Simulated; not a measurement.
# H started in the widest void in zincblende ZnSe, 65 atoms, charge −1, part 2 of 2

unnamed code, PAW. Earlier steps stand in the parts before.

### 5 HSE06 single point

in.yaml reads:

```yaml
crystal:
  lattice:
    - [11.266746, 0.000000, 0.000000]
    - [0.000000, 11.266746, 0.000000]
    - [0.000000, 0.000000, 11.266746]
  atoms:
    - { symbol: Zn, position: [0.991852, 0.991286, 0.997972] }
    - { symbol: Zn, position: [0.996701, 0.002403, 0.493124] }
    - { symbol: Zn, position: [0.996258, 0.503277, 0.989065] }
    - { symbol: Zn, position: [0.996557, 0.497125, 0.496210] }
    - { symbol: Zn, position: [0.503000, 0.991401, 0.998073] }
    - { symbol: Zn, position: [0.498149, 0.002289, 0.501562] }
    - { symbol: Zn, position: [0.501313, 0.502929, 0.005917] }
    - { symbol: Zn, position: [0.498979, 0.497029, 0.499719] }
    - { symbol: Zn, position: [0.247573, 0.244232, 0.997975] }
    - { symbol: Zn, position: [0.247129, 0.249880, 0.497246] }
    - { symbol: Zn, position: [0.247864, 0.748863, 0.997727] }
    - { symbol: Zn, position: [0.247028, 0.751841, 0.497149] }
    - { symbol: Zn, position: [0.747179, 0.251877, 0.997301] }
    - { symbol: Zn, position: [0.747866, 0.244230, 0.497840] }
    - { symbol: Zn, position: [0.745492, 0.706501, 0.995762] }
    - { symbol: Zn, position: [0.747617, 0.748859, 0.497960] }
    - { symbol: Zn, position: [0.243030, 0.002359, 0.246802] }
    - { symbol: Zn, position: [0.251456, 0.002308, 0.748208] }
    - { symbol: Zn, position: [0.246105, 0.497130, 0.246665] }
    - { symbol: Zn, position: [0.249634, 0.496934, 0.749133] }
    - { symbol: Zn, position: [0.747912, 0.991336, 0.241946] }
    - { symbol: Zn, position: [0.748052, 0.991320, 0.753120] }
    - { symbol: Zn, position: [0.738932, 0.503100, 0.246498] }
    - { symbol: Zn, position: [0.755784, 0.503055, 0.751480] }
    - { symbol: Zn, position: [0.991797, 0.252165, 0.241917] }
    - { symbol: Zn, position: [0.997523, 0.247322, 0.747384] }
    - { symbol: Zn, position: [0.994810, 0.748509, 0.244963] }
    - { symbol: Zn, position: [0.016141, 0.756331, 0.729669] }
    - { symbol: Zn, position: [0.497229, 0.247262, 0.247643] }
    - { symbol: Zn, position: [0.501477, 0.250090, 0.751599] }
    - { symbol: Zn, position: [0.479626, 0.756408, 0.266156] }
    - { symbol: Zn, position: [0.498726, 0.748164, 0.748895] }
    - { symbol: Se, position: [0.116093, 0.122157, 0.120127] }
    - { symbol: Se, position: [0.122962, 0.123034, 0.621403] }
    - { symbol: Se, position: [0.121989, 0.622700, 0.121134] }
    - { symbol: Se, position: [0.130395, 0.618757, 0.614912] }
    - { symbol: Se, position: [0.623382, 0.122643, 0.121469] }
    - { symbol: Se, position: [0.624948, 0.121464, 0.628032] }
    - { symbol: Se, position: [0.597215, 0.630459, 0.148841] }
    - { symbol: Se, position: [0.624013, 0.622491, 0.623429] }
    - { symbol: Se, position: [0.370852, 0.370617, 0.122428] }
    - { symbol: Se, position: [0.373912, 0.370719, 0.624003] }
    - { symbol: Se, position: [0.368470, 0.876664, 0.124595] }
    - { symbol: Se, position: [0.373179, 0.873938, 0.623290] }
    - { symbol: Se, position: [0.869355, 0.381665, 0.119464] }
    - { symbol: Se, position: [0.872289, 0.370676, 0.621034] }
    - { symbol: Se, position: [0.864062, 0.859802, 0.114208] }
    - { symbol: Se, position: [0.874534, 0.876648, 0.618544] }
    - { symbol: Se, position: [0.371289, 0.122990, 0.373093] }
    - { symbol: Se, position: [0.377871, 0.121534, 0.875052] }
    - { symbol: Se, position: [0.364836, 0.618824, 0.380434] }
    - { symbol: Se, position: [0.373289, 0.622457, 0.874151] }
    - { symbol: Se, position: [0.869984, 0.122229, 0.366239] }
    - { symbol: Se, position: [0.871357, 0.122621, 0.873507] }
    - { symbol: Se, position: [0.871005, 0.622677, 0.372106] }
    - { symbol: Se, position: [0.898708, 0.630608, 0.847336] }
    - { symbol: Se, position: [0.120012, 0.370918, 0.370132] }
    - { symbol: Se, position: [0.124159, 0.369990, 0.872355] }
    - { symbol: Se, position: [0.120417, 0.873573, 0.370543] }
    - { symbol: Se, position: [0.126415, 0.876894, 0.870977] }
    - { symbol: Se, position: [0.622196, 0.369940, 0.374339] }
    - { symbol: Se, position: [0.623248, 0.378852, 0.873379] }
    - { symbol: Se, position: [0.620902, 0.876883, 0.376494] }
    - { symbol: Se, position: [0.628566, 0.860552, 0.878703] }
    - { symbol: H, position: [0.741351, 0.562942, 0.991109] }
  symmetry: { detect: false }
kpoints:
  mp_grid: { grid: [1, 1, 1], shift: [0.25, 0.25, 0.25] }
hamiltonian:
  xc: hse06
total_charge: -1
scf:
  occupations: { method: fermi_dirac, width: 0.01 }
output:
  forces: true
  eigenvalues: true
  populations: true
  charged_corrections: { epsilon: 8.6 }
  eigenstates: { kpoints: [[0.25, 0.25, 0.25]], e_range: [-6.0, 6.0], localisation: true }
```

Started as:

```
$ dft run in.yaml --threads 8 --pin off --max-ram 118750MiB --runs-dir r --events-out ev --progress --plain --backend cuda --devices 0, --max-vram 170GiB
```

Standard output:

```text
Pseudopotentials: kind: paw
Functional definition: HSE06
  parameter a = 0.25
  parameter omega = 0.11/bohr
  exchange = pbe_x - a*pbe_x_sr(omega) + a*exact_x_sr(omega)
  correlation = pbe_c
Crystal: 65 atoms, lattice volume = 1430.196 Å³
Basis set: ecut = 420 eV, 28017 PW (Γ), exchange–correlation on 160×160×160 points (8 copies of the dense FFT grid, shifted against one another)
Bands: 539, of which v1, the nominal top of the filled ones, is band 449 counted from 1 (448 counted from 0)
Symmetry: 1 space group operations
k-points: 1
Non-local potential: Zn, projectors of the file, l = 0: 2, l = 1: 2, l = 2: 3, l = 3: 1
Non-local potential: Se, projectors of the file, l = 0: 2, l = 1: 2, l = 2: 3, l = 3: 1
Non-local potential: H, projectors of the file, l = 0: 2, l = 1: 1
PAW form: soft (Blöchl's): semilocal exchange-correlation on the pseudo side does not see the compensation charge
PAW frozen core: Zn, regenerated for the run's functional, and the local potential with it (the file was generated under x = pbe(κ = 0.804, μ = 0.2195149727645171), c = pbe(β = 0.06672455060314922))
PAW frozen core: Se, regenerated for the run's functional, and the local potential with it (the file was generated under x = pbe(κ = 0.804, μ = 0.2195149727645171), c = pbe(β = 0.06672455060314922))
PAW one-centre angular grid: Zn, 590 points (default); XC on 64 Gauss nodes
PAW one-centre angular grid: Se, 590 points (default); XC on 64 Gauss nodes
PAW one-centre angular grid: H, 110 points (default); XC on 64 Gauss nodes
Initial density: superposition of atomic densities (neutral atoms scaled as one to the charged cell's electrons: chi_scale 0, normalization atom), corrected by the library's trained network
Initial wavefunctions: pseudopotential atomic-orbital guess
Functional: x = pbe(κ = 0.804, μ = 0.2195149727645171), c = pbe(β = 0.06672455060314922), warm-up for x = pbe(κ = 0.804, μ = 0.2195149727645171) + 0.25 (exact − pbe) at short range (hse, ω = 0.20786987370883472 Å⁻¹), c = pbe(β = 0.06672455060314922); HSE06 as pw.x's `hse` composes it (authors' and Libxc's form: `xc: wpbeh`)
SCF iter   1: F=—  HF=-281269.903546 eV  |F-HF|=—  |Δ(HF+E_count)|=         —  Δρ=5.16e-3  dr2=6.64e-1  ethr=1.77e-3  ⟨swp⟩=14.0  Hψ=2474  notcnv=0
preconditioner: auto → none  [insulator: Δε(μ)=1.741 eV  Ē_g=10.963 eV  σ=0.010 eV  W_gap=1.00  n_scr=388 (ndim 8)  ℏωp=23.6 eV  f_vac=0.109  D(μ)=0.00/eV (n_scr^D=0)]
SCF iter   2: F=—  HF=-281269.776930 eV  |F-HF|=—  |Δ(HF+E_count)|=   1.27e-1  Δρ=2.64e-3  dr2=4.85e-1  ethr=7.40e-5  ⟨swp⟩=12.0  Hψ=1597  notcnv=0  defer=11
SCF iter   3: F=—  HF=-281269.695173 eV  |F-HF|=—  |Δ(HF+E_count)|=   8.18e-2  Δρ=1.33e-3  dr2=8.39e-2  ethr=5.40e-5  ⟨swp⟩=8.0  Hψ=1397  notcnv=0
iter 4 solved again at ethr=6.32e-7 eV; its pass at ethr=9.34e-6 eV (dr2=5.67e-3 eV) is discarded
SCF iter   4: F=—  HF=-281269.679278 eV  |F-HF|=—  |Δ(HF+E_count)|=   1.59e-2  Δρ=6.80e-4  dr2=5.62e-3  ethr=6.32e-7  ⟨swp⟩=7.0  Hψ=2775  notcnv=0  defer=12
SCF iter   5: F=—  HF=-281269.678367 eV  |F-HF|=—  |Δ(HF+E_count)|=   9.11e-4  Δρ=3.00e-4  dr2=1.46e-3  ethr=6.26e-7  ⟨swp⟩=5.0  Hψ=1447  notcnv=0  defer=12
SCF iter   6: F=-281269.678428 eV  HF=-281269.678379 eV  |F-HF|=4.89e-5  |Δ(HF+E_count)|=   1.26e-5  Δρ=1.33e-4  dr2=1.66e-4  ethr=1.63e-7  ⟨swp⟩=5.0  Hψ=1266  notcnv=0  defer=11
SCF 1 stopped early in 6 iterations: F = -281269.678428 eV  dr2 = 1.66e-4
Initial density: handed on by an earlier stage of this run
Initial wavefunctions: those handed on with the density
Functional: x = pbe(κ = 0.804, μ = 0.2195149727645171) + 0.25 (exact − pbe) at short range (hse, ω = 0.20786987370883472 Å⁻¹), c = pbe(β = 0.06672455060314922); HSE06 as pw.x's `hse` composes it (authors' and Libxc's form: `xc: wpbeh`)
Exchange kernel: α = 0.2500, screened, ω = 0.2079 Å⁻¹, Wigner–Seitz truncation, v(0) = 957.4319 eV·Å³, q-mesh 1×1×1, nearest image of the exchange supercell L = 11.27 Å, pair-density grid 50×50×50, without the augmentation charges, whose exchange is taken in its separable form (sized by the pseudopotential files, 80×80×80 at the most)
Frozen-core exchange: fock
SCF iter   1: F=—  HF=-281323.386153 eV  |F-HF|=—  |Δ(HF+E_count)|=         —  Δρ=2.05e-2  dr2=3.09e0  ethr=1.85e-7  ⟨swp⟩=14.0  Hψ=3055  notcnv=0
preconditioner: auto → none  [insulator: Δε(μ)=2.259 eV  Ē_g=13.500 eV  σ=0.010 eV  W_gap=1.00  n_scr=388 (ndim 8)  ℏωp=23.6 eV  f_vac=0.104  D(μ)=0.00/eV (n_scr^D=0)]
SCF iter   2: F=—  HF=-281322.400934 eV  |F-HF|=—  |Δ(HF+E_count)|=   9.85e-1  Δρ=2.89e-3  dr2=1.82e-1  ethr=1.85e-7  ⟨swp⟩=6.0  Hψ=2508  notcnv=0
SCF iter   3: F=—  HF=-281322.579633 eV  |F-HF|=—  |Δ(HF+E_count)|=   1.79e-1  Δρ=4.49e-3  dr2=1.34e-1  ethr=1.85e-7  ⟨swp⟩=6.0  Hψ=2411  notcnv=0
SCF iter   4: F=—  HF=-281322.567189 eV  |F-HF|=—  |Δ(HF+E_count)|=   1.24e-2  Δρ=1.82e-3  dr2=2.20e-2  ethr=1.85e-7  ⟨swp⟩=4.0  Hψ=1926  notcnv=0
SCF iter   5: F=—  HF=-281322.603719 eV  |F-HF|=—  |Δ(HF+E_count)|=   3.65e-2  Δρ=9.50e-4  dr2=2.20e-2  ethr=1.85e-7  ⟨swp⟩=5.0  Hψ=1947  notcnv=0
SCF iter   6: F=—  HF=-281322.604659 eV  |F-HF|=—  |Δ(HF+E_count)|=   9.40e-4  Δρ=4.76e-4  dr2=3.28e-2  ethr=1.85e-7  ⟨swp⟩=5.0  Hψ=2061  notcnv=0
SCF iter   7: F=—  HF=-281322.597387 eV  |F-HF|=—  |Δ(HF+E_count)|=   7.27e-3  Δρ=7.95e-5  dr2=1.10e-3  ethr=1.85e-7  ⟨swp⟩=7.0  Hψ=1746  notcnv=0
SCF iter   8: F=-281322.597172 eV  HF=-281322.597186 eV  |F-HF|=1.37e-5  |Δ(HF+E_count)|=   2.01e-4  Δρ=1.53e-5  dr2=4.39e-5  ethr=1.01e-7  ⟨swp⟩=3.0  Hψ=1038  notcnv=0
SCF 2 stopped early in 8 iterations: F = -281322.597172 eV  dr2 = 4.39e-5
  Residual-converged pass: ⟨swp⟩=4.0  Hψ=1886  notcnv=0  max |occ|·‖R‖ = 4.6e-6 eV (tolerance 6.7e-6 eV)  dr2=3.88e-5  dr2_onsite=1.06e-6  max |Δocc| = 0.0e0
[... from here the SCF cycle lines were not kept, up to the last twenty ...]
hybrid outer 1: dexx = +4.112e-1 eV, tail = 1.86e-3 eV
SCF iter   1: F=—  HF=-281322.588216 eV  |F-HF|=—  |Δ(HF+E_count)|=         —  Δρ=5.91e-5  dr2=4.75e-5  ethr=1.03e-6  ⟨swp⟩=10.0  Hψ=1232  notcnv=0
preconditioner: auto → none  [insulator: Δε(μ)=2.229 eV  Ē_g=13.231 eV  σ=0.010 eV  W_gap=1.00  n_scr=388 (ndim 8)  ℏωp=23.6 eV  f_vac=0.107  D(μ)=0.00/eV (n_scr^D=0)]
SCF iter   2: F=—  HF=-281322.588267 eV  |F-HF|=—  |Δ(HF+E_count)|=   5.13e-5  Δρ=3.75e-5  dr2=1.57e-5  ethr=4.68e-9  ⟨swp⟩=4.0  Hψ=2005  notcnv=0
SCF iter   3: F=—  HF=-281322.588263 eV  |F-HF|=—  |Δ(HF+E_count)|=   4.82e-6  Δρ=1.71e-5  dr2=7.53e-6  ethr=1.13e-9  ⟨swp⟩=3.0  Hψ=1254  notcnv=0
SCF iter   4: F=—  HF=-281322.588293 eV  |F-HF|=—  |Δ(HF+E_count)|=   3.03e-5  Δρ=1.28e-5  dr2=2.90e-6  ethr=2.49e-10  ⟨swp⟩=6.0  Hψ=2016  notcnv=0
SCF iter   5: F=—  HF=-281322.588292 eV  |F-HF|=—  |Δ(HF+E_count)|=   6.01e-7  Δρ=2.63e-6  dr2=7.06e-7  ethr=2.49e-10  ⟨swp⟩=4.0  Hψ=1126  notcnv=0
SCF iter   6: F=—  HF=-281322.588293 eV  |F-HF|=—  |Δ(HF+E_count)|=   3.31e-7  Δρ=1.58e-6  dr2=5.17e-8  ethr=6.99e-11  ⟨swp⟩=6.0  Hψ=1311  notcnv=0  defer=35
SCF iter   7: F=-281322.588293 eV  HF=-281322.588293 eV  |F-HF|=8.27e-9  |Δ(HF+E_count)|=   3.25e-8  Δρ=6.57e-7  dr2=1.18e-8  ethr=5.44e-12 (applied; sched 5.02e-12)  ⟨swp⟩=5.0  Hψ=1484  notcnv=0  defer=16
SCF 3 converged in 7 iterations: F = -281322.588293 eV  dr2 = 1.18e-8
  Residual-converged pass: ⟨swp⟩=3.0  Hψ=993  notcnv=0  max |occ|·‖R‖ = 2.5e-6 eV (tolerance 2.5e-6 eV)  dr2=1.19e-8  dr2_onsite=8.67e-9  max |Δocc| = 0.0e0
hybrid outer 2: dexx = +3.258e-5 eV, tail = 8.08e-7 eV, Δε = 3.18e-3 eV (about 1.00e-4 eV left of the loop's levels), ΔF = 7.07e-3 eV/Å (tail 1.03e-3)
SCF iter   1: F=—  HF=-281322.588291 eV  |F-HF|=—  |Δ(HF+E_count)|=         —  Δρ=1.63e-6  dr2=4.22e-8  ethr=4.50e-10  ⟨swp⟩=20.0  Hψ=1497  notcnv=1
preconditioner: auto → none  [insulator: Δε(μ)=2.227 eV  Ē_g=13.231 eV  σ=0.010 eV  W_gap=1.00  n_scr=388 (ndim 8)  ℏωp=23.6 eV  f_vac=0.107  D(μ)=0.00/eV (n_scr^D=0)]
SCF iter   2: F=-281322.588291 eV  HF=-281322.588291 eV  |F-HF|=1.75e-9  |Δ(HF+E_count)|=   9.31e-9  Δρ=4.67e-7  dr2=3.81e-9  ethr=1.27e-11 (applied; sched 4.48e-12)  ⟨swp⟩=4.0  Hψ=1300  notcnv=0
SCF 4 converged in 2 iterations: F = -281322.588291 eV  dr2 = 3.81e-9
  Residual-converged pass: ⟨swp⟩=2.0  Hψ=988  notcnv=0  max |occ|·‖R‖ = 4.3e-6 eV (tolerance 5.0e-6 eV)  dr2=3.85e-9  dr2_onsite=1.02e-9  max |Δocc| = 0.0e0
hybrid outer 3: dexx = +7.666e-9 eV, tail = 9.72e-9 eV, Δε = 1.67e-4 eV (about 3.83e-5 eV left of the loop's levels), ΔF = 2.10e-4 eV/Å (tail 1.60e-4)
NSCF: frozen V_eff on 1 k-points
hybrid SCF converged: 3 outer / 17 inner (+6 warm-up), last move |dexx| = 7.67e-9 eV, tail = 9.72e-9 eV
Stability not checked: this state was not tested for a lower state beside it, because the functional holds exact exchange (a hybrid, or Hartree-Fock), whose exchange loop this test does not read (fock_operator; see scf.lower_state_search)
Free energy (F): -281322.588291 eV
Harris-Foulkes:  -281322.588291 eV  (|F-HF|=1.75e-9)
Internal energy: -281322.588291 eV  (E = F + TS)
E sigma→0 (E₀):  -281322.588291 eV
Fermi energy:    8.715217 eV
--- Per-component energies (eV) ---
  E_band       = -14358.220808
  E_kinetic    = 8009.130804
  E_local      = -139788.764550  (includes V_loc(G=0)·N_el)
  E_nonlocal   = 709.970752
  E_hartree    = 64985.236517
  E_xc         = -6177.795175
  E_vxc        = -3872.082139  (∫ρ·V_xc dr)
  E_exx        = -3529.854221  (= α·E_x^exact, valence–valence)
  E_paw        = -117803.278687  (= ΣΔE_a)
  E_vpaw       = -2327.203555  (= ΣTr[D̂ρ^β])
  E_aug_tail   = -0.031009  (compensation charges beyond the density's cutoff)
  E_ewald      = -87713.432670
  E_core_change = -13.770017  (= ΣΔE_core)
  E_smearing   = -0.000000  (= −TS)
  E_closure    = -0.000034  (closes the sum)
  E_deformation_potential = -12.723229  (in the stress; not in F)
  Σ components = -281322.588291   (vs F -281322.588291, Δ=-5.82e-11)
--- Forces (eV/Å), atoms counted from 1 ---
  atom   1  Zn    -0.01585207    -0.02059954    -0.00975693
  atom   2  Zn    -0.00695186    -0.00247350     0.00002095
  atom   3  Zn    -0.03338029     0.01110439    -0.01461264
  atom   4  Zn    -0.01542216     0.00227519    -0.00388572
  atom   5  Zn     0.00944440    -0.02037454    -0.00886232
  atom   6  Zn     0.00531373    -0.00226102    -0.00936451
  atom   7  Zn     0.03413436     0.01847244     0.00512456
  atom   8  Zn     0.00856252     0.00275862    -0.00317099
  atom   9  Zn     0.00193188     0.00029496    -0.00389503
  atom  10  Zn    -0.00423488     0.00403571    -0.00495303
  atom  11  Zn    -0.00406874    -0.01149963    -0.00507843
  atom  12  Zn     0.00012489     0.01066433    -0.00186242
  atom  13  Zn    -0.00710293     0.00982873    -0.00775045
  atom  14  Zn    -0.00545860     0.00131492    -0.00135410
  atom  15  Zn    -0.00493677    -0.03326197    -0.00582111
  atom  16  Zn    -0.00503164    -0.01171988    -0.00191854
  atom  17  Zn     0.00013059    -0.00271725    -0.00590718
  atom  18  Zn    -0.00917660    -0.00103765     0.00682162
  atom  19  Zn    -0.00515984     0.00264604    -0.01413057
  atom  20  Zn    -0.00417709     0.00502957     0.00699381
  atom  21  Zn    -0.01182037    -0.01989999    -0.01395154
  atom  22  Zn    -0.01107353    -0.02016157     0.00965901
  atom  23  Zn    -0.01380201     0.01543351    -0.03640612
  atom  24  Zn     0.00543727     0.01598100     0.03567993
  atom  25  Zn    -0.01315318     0.01536570    -0.01373808
  atom  26  Zn    -0.01189121    -0.00521894     0.00215190
  atom  27  Zn    -0.00837300    -0.01342722    -0.00988949
  atom  28  Zn    -0.02071103     0.00379021     0.02114658
  atom  29  Zn     0.00324902    -0.00279642    -0.01091415
  atom  30  Zn     0.01026485     0.01198214     0.00883118
  atom  31  Zn     0.02038226     0.00122239    -0.01965316
  atom  32  Zn    -0.00071504    -0.00568951    -0.00188806
  atom  33  Se     0.00213558     0.00227126     0.00497584
  atom  34  Se     0.00566065     0.00372831     0.00283976
  atom  35  Se     0.01576184     0.00725623     0.01684001
  atom  36  Se     0.01451596    -0.02480352    -0.01111817
  atom  37  Se     0.00395571     0.00470519     0.00807641
  atom  38  Se    -0.00098254     0.00340385     0.00102868
  atom  39  Se    -0.10088898     0.02185804     0.10978732
  atom  40  Se    -0.00366977     0.00495612    -0.01182326
  atom  41  Se    -0.00494936    -0.00860287     0.00658148
  atom  42  Se     0.00044762    -0.01145074    -0.00006744
  atom  43  Se    -0.00702118     0.01754549    -0.00127699
  atom  44  Se     0.00667136    -0.00030315     0.00585944
  atom  45  Se     0.03825881    -0.04106559     0.03846423
  atom  46  Se     0.00760467    -0.00753129    -0.00523926
  atom  47  Se     0.02245582     0.02139884     0.01980924
  atom  48  Se    -0.00043544     0.01617846    -0.00667263
  atom  49  Se     0.00160264     0.00372787     0.00636088
  atom  50  Se    -0.00112203     0.00196827    -0.00095931
  atom  51  Se    -0.01199686    -0.02302387     0.01375998
  atom  52  Se    -0.01012696     0.00362157    -0.00298944
  atom  53  Se     0.00553905     0.00058538     0.00266622
  atom  54  Se     0.00841275     0.00646650     0.00366813
  atom  55  Se     0.01608363     0.00558507     0.01603697
  atom  56  Se     0.11364065     0.02609958    -0.10691778
  atom  57  Se     0.00700013    -0.00630532     0.00550093
  atom  58  Se     0.00998671    -0.00430593     0.00077477
  atom  59  Se     0.00193967     0.00829632     0.00136441
  atom  60  Se     0.01461317     0.01777532     0.00696008
  atom  61  Se    -0.00079786    -0.00700751     0.01224508
  atom  62  Se    -0.02116452    -0.03749445    -0.02386583
  atom  63  Se     0.00746683     0.01986740     0.01433355
  atom  64  Se    -0.00506636     0.03469665    -0.00596852
  atom  65  H     -0.02200689    -0.01916626    -0.00867082
  max |Σ_I F_I| component: 2.89e-5 eV/Å
--- Charged-cell corrections in eV (Makov–Payne, q = -1.000 e, ε = 8.600) ---
  F (periodic)     = -281322.588291  (uncorrected; the corrections below are reported, never added to it)
  E_corr1          = +0.210829  (monopole, q²α_M/2εL)
  F Makov-Payne    = -281322.377462  (F + E_corr1; no measured alignment; for a localised charge, not one spread in a band: unchecked)
--- Band table (eV) ---
  k-point 0: bands = [... 437 lower levels ..., "5.5274", "5.5535", "5.5720", "5.5912", "5.6345", "5.6602", "5.8303", "5.8309", "5.8843", "6.2190", "6.2580", "7.6015", "9.8289", "10.2108", "10.5265", "10.5380", "10.6100", "10.7966", "10.8109", "10.8768", "10.9291", "10.9903", "11.0211", "11.0515", ... 78 higher levels ...]
--- Löwdin populations: 65 sites ---
  site symbol       q [e]
     0     Zn     10.7224
     1     Zn     10.7193
     2     Zn     10.7189
     3     Zn     10.7182
     4     Zn     10.7210
     5     Zn     10.7188
     6     Zn     10.7206
     7     Zn     10.7185
     8     Zn     10.7199
     9     Zn     10.7195
    10     Zn     10.7197
    11     Zn     10.7166
    12     Zn     10.7211
    13     Zn     10.7199
    14     Zn     10.7226
    15     Zn     10.7197
    16     Zn     10.7193
    17     Zn     10.7188
    18     Zn     10.7182
    19     Zn     10.7185
    20     Zn     10.7224
    21     Zn     10.7210
    22     Zn     10.7189
    23     Zn     10.7206
    24     Zn     10.7281
    25     Zn     10.7199
    26     Zn     10.7231
    27     Zn     10.7209
    28     Zn     10.7199
    29     Zn     10.7234
    30     Zn     10.7208
    31     Zn     10.7216
    32     Se     17.1072
    33     Se     17.1093
    34     Se     17.1091
    35     Se     17.1031
    36     Se     17.1099
    37     Se     17.1085
    38     Se     17.0970
    39     Se     17.1086
    40     Se     17.1082
    41     Se     17.1103
    42     Se     17.1071
    43     Se     17.1086
    44     Se     17.0768
    45     Se     17.1081
    46     Se     17.0868
    47     Se     17.1071
    48     Se     17.1093
    49     Se     17.1085
    50     Se     17.1031
    51     Se     17.1086
    52     Se     17.1072
    53     Se     17.1099
    54     Se     17.1091
    55     Se     17.0966
    56     Se     17.1111
    57     Se     17.1075
    58     Se     17.1081
    59     Se     17.1096
    60     Se     17.1075
    61     Se     17.0725
    62     Se     17.1096
    63     Se     17.0889
    64      H      1.5742
  spilling = 0.006728 (of n_electrons = 898.000000)
```

It took 42 s on 1 × NVIDIA GB200 with 8 threads of Arm Neoverse-V2, shared host; peak host memory 5.3 GiB.

At the single k point (¼, ¼, ¼) the filled levels end at 7.602 eV and the empty ones begin at 9.829 eV, a spacing of 2.23 eV.

Frontier states and how far they spread:

| level (eV) | spin | filling | atoms sharing it | main element | its share | largest atom |
| --- | --- | --- | --- | --- | --- | --- |
| 0.00 | both | 2.00 | 6.2 | Se | 0.46 | H65 (0.31) |
| 2.23 | both | 0.00 | 60.7 | Zn | 0.55 | – |
| 2.61 | both | 0.00 | 56.5 | Zn | 0.57 | – |

### 6 What came out

This closing draws on all 2 parts.

| level | time | top filled to lowest empty (eV) |
| --- | --- | --- |
| PBEsol, relaxation | 15 s (GPU) | 2.06 |
| HSE06 | 40 s (GPU) | 3.25 |
| HSE06, at the band's top | 42 s (GPU) | 2.23 |

```
                   quantity                              value
                 relaxation  20 recorded steps, 1.78 eV gained
              largest shift                       2.37 Å (H65)
barrier forwards, backwards                      0.88, 0.88 eV
                       jump                        H by 3.95 Å
            band iterations                                 10
    top less start by HSE06                            1.01 eV
```

**What this shows.** The relaxation lowers the energy by 1.78 eV; the largest shift is 2.37 Å (H65). The PBEsol barrier is 0.88 eV forwards and 0.88 eV back, about 34 times kT at 300 K, without charge corrections. The cell's size and k points aren't converged for it. The top is a first-order saddle. On the same two geometries HSE06 gives 1.01 eV. At the same k points, PBEsol gives a spacing 1.19 eV smaller than the 3.25 eV of HSE06. In a defect cell this spacing can involve defect levels, so it need not be the gap. No spin–orbit coupling is included; with elements this heavy it would shift the edges.
